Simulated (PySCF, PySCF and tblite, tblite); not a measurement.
# C6H12O: conformers and averaged spectra, part 2 of 2

PySCF and tblite. Atoms count from 0. Earlier steps stand in the parts before.

### Step 9. Couplings, conformer 1: B3LYP/pcSseg-1+pcJ-1

What the job is given:

```
{"job": {"xc": "B3LYP", "basis": {"default": "pcSseg-1", "H": "pcJ-1"}, "nuclei": ["H", "F", "P", "Si", "B"], "kind": "j"}, "charge": 0, "multiplicity": 1}
C     -2.189371    -0.211537    -0.071632
C     -0.692400    -0.163584    -0.329918
C      0.087272    -1.118036     0.574201
C      1.585093    -0.977447     0.351222
O      2.019854     0.343959     0.533629
C      1.392520     1.238833    -0.346144
C     -0.117951     1.243691    -0.168653
H     -2.418298     0.094648     0.962700
H     -2.735213     0.465012    -0.748025
H     -2.589512    -1.227684    -0.214739
H     -0.510581    -0.476962    -1.376968
H     -0.222352    -2.162455     0.400090
H     -0.139302    -0.884633     1.629738
H      2.152845    -1.598229     1.060577
H      1.841931    -1.324239    -0.673315
H      1.641610     0.976557    -1.397411
H      1.820114     2.232611    -0.145024
H     -0.579175     1.939377    -0.889978
H     -0.356887     1.619369     0.842189
```

Output:

```text
coarse grid: 15048 points
cycle   1  E = -310.9065674332  dE =  7.071e-01  |g| = 6.741e-01  |ddm| = 3.271e+00
cycle   2  E = -310.7985519272  dE =  1.080e-01  |g| = 1.011e+00  |ddm| = 1.674e+00
cycle   3  E = -311.0007711309  dE = -2.022e-01  |g| = 1.143e-01  |ddm| = 1.170e+00
cycle   4  E = -311.0028710263  dE = -2.100e-03  |g| = 4.569e-02  |ddm| = 1.146e-01
cycle   5  E = -311.0033321570  dE = -4.611e-04  |g| = 1.011e-02  |ddm| = 4.570e-02
cycle   6  E = -311.0033523083  dE = -2.015e-05  |g| = 2.879e-03  |ddm| = 1.170e-02
cycle   7  E = -311.0033541861  dE = -1.878e-06  |g| = 3.941e-04  |ddm| = 2.272e-03
final grid: 142920 points
cycle   8  E = -311.0726964803  dE = -5.796e-05  |g| = 7.413e-03  |ddm| = 3.245e-02
cycle   9  E = -311.0726855087  dE =  1.097e-05  |g| = 1.033e-02  |ddm| = 1.314e-02
cycle  10  E = -311.0727089316  dE = -2.342e-05  |g| = 1.036e-03  |ddm| = 8.086e-03
cycle  11  E = -311.0727091242  dE = -1.927e-07  |g| = 3.043e-04  |ddm| = 1.212e-03
cycle  12  E = -311.0727091418  dE = -1.756e-08  |g| = 7.031e-05  |ddm| = 3.273e-04
cycle  13  E = -311.0727091427  dE = -9.034e-10  |g| = 2.563e-05  |ddm| = 7.981e-05
converged SCF energy = -311.0727091427

Indirect spin-spin couplings (Hz)
  i      j    bonds     total        FC       PSO       DSO        SD
  7 H    8 H    2    -13.903   -13.802     2.231    -2.333         -
  7 H    9 H    2    -13.895   -13.794     2.232    -2.334         -
  7 H   10 H    3     14.241    14.626     2.239    -2.624         -
  7 H   11 H    4     -0.373    -0.251     0.401    -0.523         -
  7 H   13 H    5     -0.201    -0.079     0.732    -0.854         -
  7 H   16 H    5     -0.201    -0.079     0.731    -0.854         -
  7 H   17 H    4     -0.373    -0.252     0.398    -0.520         -
  8 H    9 H    2    -14.000   -13.879     2.319    -2.440         -
  8 H   10 H    3      3.772     3.837     0.130    -0.195         -
  8 H   11 H    4     -0.427    -0.209     1.190    -1.408         -
  8 H   12 H    4     -0.421    -0.207     1.208    -1.422         -
  8 H   13 H    5      0.214     0.396     1.125    -1.307         -
  8 H   14 H    5     -0.243    -0.116     0.776    -0.903         -
  8 H   18 H    4     -0.302    -0.220     0.185    -0.267         -
  9 H   10 H    3      3.760     3.825     0.133    -0.198         -
  9 H   12 H    4     -0.300    -0.219     0.184    -0.266         -
  9 H   15 H    5     -0.244    -0.117     0.776    -0.903         -
  9 H   16 H    5      0.215     0.397     1.125    -1.307         -
  9 H   17 H    4     -0.424    -0.206     1.191    -1.408         -
  9 H   18 H    4     -0.421    -0.207     1.208    -1.422         -
 10 H   11 H    3      4.150     4.142    -0.087     0.095         -
 10 H   12 H    3     12.462    12.827     2.166    -2.530         -
 10 H   13 H    4     -0.558    -0.316     1.225    -1.467         -
 10 H   16 H    4     -0.557    -0.315     1.225    -1.467         -
 10 H   17 H    3      4.146     4.137    -0.087     0.095         -
 10 H   18 H    3     12.451    12.815     2.165    -2.530         -
 11 H   12 H    2    -14.448   -14.494     1.752    -1.707         -
 11 H   13 H    3      1.848     1.917     0.243    -0.313         -
 11 H   14 H    3      2.416     2.408    -0.006     0.014         -
 11 H   15 H    5     -0.236    -0.041     0.882    -1.077         -
 11 H   16 H    5      0.431     0.732     1.551    -1.851         -
 11 H   17 H    4      1.928     2.170     1.523    -1.764         -
 11 H   18 H    4     -0.593    -0.367     1.308    -1.533         -
 12 H   13 H    3      5.160     5.186    -0.029     0.002         -
 12 H   14 H    3     13.046    13.451     2.167    -2.571         -
 12 H   15 H    5     -0.323    -0.040     1.345    -1.628         -
 12 H   17 H    4     -0.593    -0.367     1.307    -1.533         -
 13 H   14 H    2    -12.954   -12.851     1.675    -1.778         -
 13 H   15 H    4     -0.751    -0.439     1.451    -1.763         -
 13 H   16 H    4      0.253     0.552     1.741    -2.040         -
 13 H   17 H    5      0.430     0.731     1.551    -1.852         -
 14 H   15 H    4      0.289     0.042    -1.535     1.782         -
 14 H   16 H    4     -0.750    -0.439     1.451    -1.762         -
 14 H   17 H    5     -0.236    -0.041     0.882    -1.077         -
 14 H   18 H    5     -0.323    -0.040     1.345    -1.628         -
 15 H   16 H    2    -12.952   -12.849     1.675    -1.778         -
 15 H   17 H    3      2.410     2.401    -0.006     0.014         -
 15 H   18 H    3     13.042    13.447     2.167    -2.571         -
 16 H   17 H    3      1.848     1.917     0.243    -0.313         -
 16 H   18 H    3      5.152     5.178    -0.027     0.001         -
 17 H   18 H    2    -14.439   -14.484     1.752    -1.707         -
```

Wall time 48 s (1 thread of Arm Neoverse V1, shared host); peak memory 1.1 GiB.

This run: HOMO -6.93 eV, LUMO 1.17 eV; dipole 1.41 D.

### Step 10. Couplings, conformer 2: B3LYP/pcSseg-1+pcJ-1

What the job is given:

```
{"job": {"xc": "B3LYP", "basis": {"default": "pcSseg-1", "H": "pcJ-1"}, "nuclei": ["H", "F", "P", "Si", "B"], "kind": "j"}, "charge": 0, "multiplicity": 1}
C      1.562658    -0.052764     0.989304
C      0.927009    -0.046415    -0.398142
C      0.120004     1.229769    -0.669724
C     -1.209377     1.222893     0.070955
O     -1.970281     0.083645    -0.236156
C     -1.311981    -1.108103     0.106965
C      0.010944    -1.255060    -0.630772
H      2.158482    -0.965820     1.144940
H      2.233252     0.811169     1.118978
H      0.814780    -0.009618     1.796187
H      1.747714    -0.093889    -1.134281
H     -0.090441     1.302333    -1.750120
H      0.699798     2.126130    -0.392189
H     -1.042531     1.285058     1.167229
H     -1.818099     2.094688    -0.212442
H     -1.995277    -1.931277    -0.150664
H     -1.150358    -1.150836     1.204906
H     -0.206003    -1.343042    -1.708698
H      0.509902    -2.189614    -0.323741
```

Output:

```text
coarse grid: 15048 points
cycle   1  E = -310.9031893797  dE =  6.974e-01  |g| = 6.739e-01  |ddm| = 3.251e+00
cycle   2  E = -310.7979543730  dE =  1.052e-01  |g| = 1.004e+00  |ddm| = 1.672e+00
cycle   3  E = -310.9972960550  dE = -1.993e-01  |g| = 1.122e-01  |ddm| = 1.171e+00
cycle   4  E = -310.9992822993  dE = -1.986e-03  |g| = 4.562e-02  |ddm| = 1.116e-01
cycle   5  E = -310.9997356032  dE = -4.533e-04  |g| = 1.070e-02  |ddm| = 4.490e-02
cycle   6  E = -310.9997577705  dE = -2.217e-05  |g| = 2.952e-03  |ddm| = 1.193e-02
cycle   7  E = -310.9997597696  dE = -1.999e-06  |g| = 3.632e-04  |ddm| = 2.393e-03
final grid: 142920 points
cycle   8  E = -311.0689897310  dE = -6.761e-05  |g| = 7.526e-03  |ddm| = 3.172e-02
cycle   9  E = -311.0689780395  dE =  1.169e-05  |g| = 1.064e-02  |ddm| = 1.283e-02
cycle  10  E = -311.0690023746  dE = -2.434e-05  |g| = 1.048e-03  |ddm| = 8.017e-03
cycle  11  E = -311.0690025651  dE = -1.905e-07  |g| = 3.643e-04  |ddm| = 1.295e-03
cycle  12  E = -311.0690025904  dE = -2.529e-08  |g| = 7.853e-05  |ddm| = 3.912e-04
cycle  13  E = -311.0690025916  dE = -1.186e-09  |g| = 2.214e-05  |ddm| = 9.454e-05
cycle  14  E = -311.0690025917  dE = -1.068e-10  |g| = 4.302e-06  |ddm| = 1.828e-05
converged SCF energy = -311.0690025917

Indirect spin-spin couplings (Hz)
  i      j    bonds     total        FC       PSO       DSO        SD
  7 H    8 H    2    -14.260   -14.150     2.247    -2.358         -
  7 H    9 H    2    -14.236   -14.176     2.071    -2.130         -
  7 H   10 H    3      4.205     4.275     0.127    -0.196         -
  7 H   11 H    4      1.839     2.058     1.440    -1.659         -
  7 H   13 H    5     -0.233    -0.123     0.635    -0.745         -
  7 H   14 H    5     -0.328    -0.101     1.269    -1.496         -
  7 H   16 H    5      0.156     0.140    -0.297     0.313         -
  7 H   17 H    4     -0.167     0.023     1.038    -1.228         -
  8 H    9 H    2    -14.224   -14.165     2.071    -2.130         -
  8 H   10 H    3      4.153     4.224     0.132    -0.203         -
  8 H   11 H    4     -0.164     0.026     1.039    -1.229         -
  8 H   13 H    5      0.156     0.139    -0.304     0.322         -
  8 H   15 H    5     -0.327    -0.100     1.269    -1.496         -
  8 H   16 H    5     -0.233    -0.124     0.632    -0.742         -
  8 H   17 H    4      1.846     2.065     1.441    -1.660         -
  9 H   10 H    3     16.266    16.649     2.222    -2.605         -
  9 H   11 H    4     -0.803    -0.534     1.396    -1.665         -
  9 H   12 H    4     -0.328    -0.247     0.059    -0.140         -
  9 H   13 H    5      0.258    -0.185    -2.431     2.874         -
  9 H   14 H    5     -0.215    -0.077     0.689    -0.827         -
  9 H   15 H    5     -0.216    -0.078     0.688    -0.826         -
  9 H   16 H    5      0.256    -0.188    -2.436     2.880         -
  9 H   17 H    4     -0.800    -0.531     1.396    -1.665         -
  9 H   18 H    4     -0.326    -0.247     0.051    -0.130         -
 10 H   11 H    3      5.839     5.790    -0.353     0.403         -
 10 H   12 H    3      2.297     2.386     0.307    -0.396         -
 10 H   13 H    4     -0.906    -0.658     1.385    -1.632         -
 10 H   14 H    4      0.477     0.695     1.437    -1.655         -
 10 H   15 H    4      0.474     0.692     1.437    -1.655         -
 10 H   16 H    4     -0.906    -0.658     1.385    -1.633         -
 10 H   17 H    3      5.845     5.796    -0.354     0.403         -
 10 H   18 H    3      2.290     2.379     0.309    -0.398         -
 11 H   12 H    2    -14.796   -14.819     1.798    -1.775         -
 11 H   13 H    3     14.039    14.446     2.160    -2.567         -
 11 H   14 H    3      5.688     5.707    -0.057     0.038         -
 11 H   16 H    5     -0.321    -0.028     1.347    -1.640         -
 11 H   18 H    4     -0.415    -0.196     1.295    -1.514         -
 12 H   13 H    3      2.445     2.437    -0.039     0.047         -
 12 H   14 H    3      1.782     1.846     0.222    -0.285         -
 12 H   15 H    5      0.533     0.834     1.559    -1.860         -
 12 H   16 H    5     -0.256    -0.043     0.918    -1.131         -
 12 H   17 H    4     -0.416    -0.197     1.294    -1.514         -
 12 H   18 H    4      2.091     2.338     1.533    -1.779         -
 13 H   14 H    2    -13.352   -13.273     1.606    -1.685         -
 13 H   15 H    4     -0.750    -0.444     1.430    -1.736         -
 13 H   16 H    4      0.352     0.110    -1.581     1.823         -
 13 H   17 H    5     -0.321    -0.028     1.346    -1.640         -
 13 H   18 H    5     -0.256    -0.043     0.916    -1.129         -
 14 H   15 H    4      0.185     0.483     1.731    -2.029         -
 14 H   16 H    4     -0.750    -0.444     1.430    -1.736         -
 14 H   18 H    5      0.534     0.834     1.559    -1.859         -
 15 H   16 H    2    -13.352   -13.273     1.607    -1.686         -
 15 H   17 H    3      5.698     5.717    -0.058     0.040         -
 15 H   18 H    3      1.776     1.840     0.222    -0.286         -
 16 H   17 H    3     14.044    14.451     2.160    -2.567         -
 16 H   18 H    3      2.456     2.447    -0.040     0.049         -
 17 H   18 H    2    -14.786   -14.809     1.799    -1.776         -
```

Run time: 48 s. Hardware: 1 thread of Arm Neoverse V1, shared host; peak memory 1.1 GiB.

In short: HOMO -6.82 eV, LUMO 0.97 eV; dipole 1.45 D.

### Step 11. The ensemble: properties at PBE0/pcSseg-1

What the job is given:

```
{"job": {"study": "conf", "smiles": "CC1CCOCC1", "search": {"seed": 4168, "n_embed": 90, "ff_keep": 14, "window": 4.0, "nmax": 7, "temps": [250, 273.15, 298.15, 323.15, 373.15], "t_ref": 298.15, "order": 0.001, "geom": true}, "level": {"nmr": {"xc": "PBE0", "basis": "pcSseg-1"}, "sp": {"xc": "PBE0", "basis": "def2-TZVP"}, "j": {"xc": "B3LYP", "basis": {"default": "pcSseg-1", "H": "pcJ-1"}, "nuclei": ["H", "F", "P", "Si", "B"], "top": 4}}, "kind": "conf"}, "charge": 0, "multiplicity": 1}
C     -2.189371    -0.211537    -0.071632
C     -0.692400    -0.163584    -0.329918
C      0.087272    -1.118036     0.574201
C      1.585093    -0.977447     0.351222
O      2.019854     0.343959     0.533629
C      1.392520     1.238833    -0.346144
C     -0.117951     1.243691    -0.168653
H     -2.418298     0.094648     0.962700
H     -2.735213     0.465012    -0.748025
H     -2.589512    -1.227684    -0.214739
H     -0.510581    -0.476962    -1.376968
H     -0.222352    -2.162455     0.400090
H     -0.139302    -0.884633     1.629738
H      2.152845    -1.598229     1.060577
H      1.841931    -1.324239    -0.673315
H      1.641610     0.976557    -1.397411
H      1.820114     2.232611    -0.145024
H     -0.579175     1.939377    -0.889978
H     -0.356887     1.619369     0.842189
```

Output:

```text
conformer  sym    E(xTB)   E(DFT)   G(298.15 K)  weight  dipole/D
    1     Cs      0.000    0.000    0.000   0.9801    1.371
    2     Cs      1.557    2.105    2.310   0.0199    1.411

mean shielding (ppm) by class
class atoms           250 K   273.15 K   298.15 K   323.15 K   373.15 K
  0 C  0            159.988    160.018    160.056    160.099    160.198
  1 C  1            152.551    152.574    152.604    152.639    152.717
  2 C  2,6          147.683    147.696    147.713    147.732    147.777
  3 C  3,5          115.236    115.262    115.296    115.334    115.422
  4 O  4            286.597    286.596    286.595    286.594    286.592
  5 H  7,8,9         30.328     30.327     30.327     30.326     30.324
  6 H  10            30.153      30.15     30.146     30.142     30.133
  7 H  11,17         30.147     30.144      30.14     30.135     30.125
  8 H  12,18         30.245     30.245     30.246     30.247     30.248
  9 H  13,16         27.395     27.397     27.399     27.402     27.408
 10 H  14,15         28.084     28.082      28.08     28.077     28.071
```

The search (ETKDG and KDG, MMFF94s, GFN2-xTB) embedded 90 structures, kept 4 distinct ones after the force field and 4 after xTB; 2 were carried on (window 4.0 kcal/mol at the search's own energies). Energies: PBE0/def2-TZVP with D3(BJ).

The conformers at 298 K:

| no. | group | mirror pair | ΔE xTB | ΔE DFT | ΔG | weight (%) | μ (D) | A, B, C (GHz) |
| --- | --- | --- | --- | --- | --- | --- | --- | --- |
| 1 | Cs | no | 0.00 | 0.00 | 0.00 | 98.0 | 1.37 | 4.59, 2.23, 1.65 |
| 2 | Cs | no | 1.56 | 2.10 | 2.31 | 2.0 | 1.41 | 3.80, 2.57, 1.99 |

Energies in kcal/mol. ΔG holds xTB vibrations and rotation, symmetry numbers and mirror pairs.

Weights (%) by temperature:

| no. | 250 K | 273 K | 298 K | 323 K | 373 K |
| --- | --- | --- | --- | --- | --- |
| 1 | 99.0 | 98.6 | 98.0 | 97.4 | 95.9 |
| 2 | 1.0 | 1.4 | 2.0 | 2.6 | 4.1 |

Other ways of weighting, at the same temperature:

| scheme | 1 | 2 | mean μ (D) |
| --- | --- | --- | --- |
| DFT free energy | 98 | 2 | 1.37 |
| DFT energy, symmetry counted | 97 | 3 | 1.37 |
| DFT energy alone | 97 | 3 | 1.37 |
| xTB energy, symmetry counted | 93 | 7 | 1.37 |
| xTB free energy | 95 | 5 | 1.37 |
| lowest conformer only | 100 | 0 | 1.37 |
| equal weights | 50 | 50 | 1.39 |

Shifts against references run at the same level (13C TMS 184.4, 1H TMS 31.27, 17O H2O 334.6 ppm of shielding), by class of atoms, at 298 K:

| atoms | environment | no. 1 | no. 2 | average |
| --- | --- | --- | --- | --- |
| C3, C5 | sp3 CH2 bonded to O | 69.2 | 63.3 | 69.1 |
| C2, C6 | sp3 CH2 in a ring | 36.8 | 33.8 | 36.7 |
| C1 | sp3 CH in a ring | 31.9 | 26.6 | 31.8 |
| C0 | methyl carbon | 24.5 | 17.8 | 24.4 |
| H13, H16 | hydrogen on an sp3 CH2 bonded to O | 3.88 | 3.48 | 3.87 |
| H14, H15 | hydrogen on an sp3 CH2 bonded to O | 3.18 | 3.57 | 3.19 |
| H11, H17 | hydrogen on an sp3 CH2 in a ring | 1.11 | 1.82 | 1.13 |
| H10 | hydrogen on an sp3 CH in a ring | 1.11 | 1.74 | 1.12 |
| H12, H18 | hydrogen on an sp3 CH2 in a ring | 1.02 | 0.91 | 1.02 |
| H7, H8, H9 | hydrogen on a methyl carbon | 0.94 | 1.08 | 0.94 |
| O4 | ether oxygen | 48.0 | 48.1 | 48.0 |

Couplings (Hz, B3LYP/pcSseg-1+pcJ-1; one pair named for each class), from conformers that hold 100 % of the weight:

| pair | bonds | no. 1 | no. 2 | average |
| --- | --- | --- | --- | --- |
| H11–H12 | 2 | -14.4 | -14.8 | -14.4 |
| H7–H8 | 2 | -13.9 | -14.2 | -13.9 |
| H13–H14 | 2 | -12.9 | -13.3 | -13.0 |
| H12–H14 | 3 | 13.0 | 1.8 | 12.8 |
| H10–H12 | 3 | 12.5 | 2.3 | 12.2 |
| H7–H10 | 3 | 7.3 | 8.2 | 7.3 |
| H12–H13 | 3 | 5.2 | 2.5 | 5.1 |
| H10–H11 | 3 | 4.2 | 5.8 | 4.2 |
| H11–H14 | 3 | 2.4 | 5.7 | 2.5 |
| H11–H13 | 3 | 1.9 | 14.0 | 2.1 |
| H11–H17 | 4 | 1.9 | 0.0 | 1.9 |
| H13–H15 | 4 | -0.8 | -0.8 | -0.8 |
| H11–H18 | 4 | -0.6 | -0.4 | -0.6 |
| H10–H13 | 4 | -0.6 | -0.9 | -0.6 |

Effective distances for nuclear Overhauser effects, ⟨r⁻⁶⟩^(−1/6) over all pairs of two classes (Å): H11···H12 1.99; H13···H14 2.00; H10···H11 2.46; H7···H10 2.61; H10···H14 2.61; H11···H14 2.75; H12···H13 2.75; H11···H13 2.84.

### Step 12. What came out

The summary covers parts 1 to 2.

| quantity | value |
| --- | --- |
| conformers | 2; the first in weight is no. 1 (Cs), 98 % at 298 K |
| root-mean-square dipole | 1.37 D |
| averaged 13C shifts (PBE0/pcSseg-1) | 69.1, 36.7, 31.8, 24.4 ppm |
| averaged 1H shifts (PBE0/pcSseg-1) | 3.87, 3.19, 1.13, 1.12, 1.02, 0.94 ppm |

At 298 K conformer 1 holds 98 % of the ensemble (99 % at 250 K, 96 % at 373 K). Among vicinal couplings, H11–H13 differs most between the conformers listed (1.9 for no. 1, 14.0 for no. 2; average 2.1 Hz).
